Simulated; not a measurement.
# Sr2CuO3: the cost of one run

Program: an electronic-structure code. Level of theory: DFT PBE+U (U_eff = 4 eV on Cu 3d), scalar-relativistic, plane waves, PAW. These are calculated values, not measurements.

## Step 1: Starting point

Symmetry: Immm, No. 71, orthorhombic system. The conventional cell has a = 3.485 Å, b = 3.912 Å, c = 12.688 Å, α = 90.00°, β = 90.00°, γ = 90.00°. Around Sr (site symmetry mm2) lie 7 O at 2.52 to 2.62 Å. Around Cu (site symmetry mmm) lie 4 O at 1.95 to 1.96 Å. Around O (site symmetry mm2) lie 1 Cu at 1.95 Å and 5 Sr at 2.52 to 2.62 Å. Around O (site symmetry mmm) lie 2 Cu at 1.96 Å and 4 Sr at 2.56 Å.

Structure file:

```xyz
6
Lattice="-1.7425 1.9560 6.3440 1.7425 -1.9560 6.3440 1.7425 1.9560 -6.3440" Properties=species:S:1:pos:R:3 pbc="T T T"
Sr    1.7425    0.0000    1.8727
Sr    0.0000    1.9560    4.4713
Cu    0.0000    1.9560    0.0000
O     1.7425    0.0000    4.3900
O     0.0000    1.9560    1.9540
O     0.0000    0.0000    0.0000
```

Starting moments: Cu 1.00 μB.

## Step 2: First run, at the start cell

input.yaml

```yaml
crystal:
  lattice:
    - [-1.7425, 1.956, 6.344]
    - [1.7425, -1.956, 6.344]
    - [1.7425, 1.956, -6.344]
  atoms:
    - { symbol: Sr, position: [0.1476, 0.6476, 0.5] }
    - { symbol: Sr, position: [0.8524, 0.3524, 0.5] }
    - { symbol: Cu, position: [0.5, 0.0, 0.5], spin: 1.0 }
    - { symbol: O, position: [0.346, 0.846, 0.5] }
    - { symbol: O, position: [0.654, 0.154, 0.5] }
    - { symbol: O, position: [0.0, 0.0, 0.0] }
basis:
  ecutwfc: 420
  ecutrho_ratio: 4
kpoints:
  mp_grid: { grid: [5, 5, 5] }
hamiltonian:
  xc: pbe
  hubbard: { sites: [{ species: Cu, l: d, u_eff: 4.0 }] }
scf:
  occupations: { method: gaussian, width: 0.05 }
output:
  forces: true
  stress: true
  eigenvalues: true
  populations: true
  hubbard: { sites: [{ species: Cu, l: d }] }
magnetization:
  spin_polarized: true
```

The run is started by

```sh
dft run input.yaml --threads 4 --pin off --max-ram 10240MiB --backend cpu --events-out ev --progress --plain --runs-dir out
```

Q: Estimate wall time and peak memory on 4 threads of Intel Xeon Platinum 8488C (Sapphire Rapids), shared host.

About 4.6 s, with a peak of 0.6 GiB.
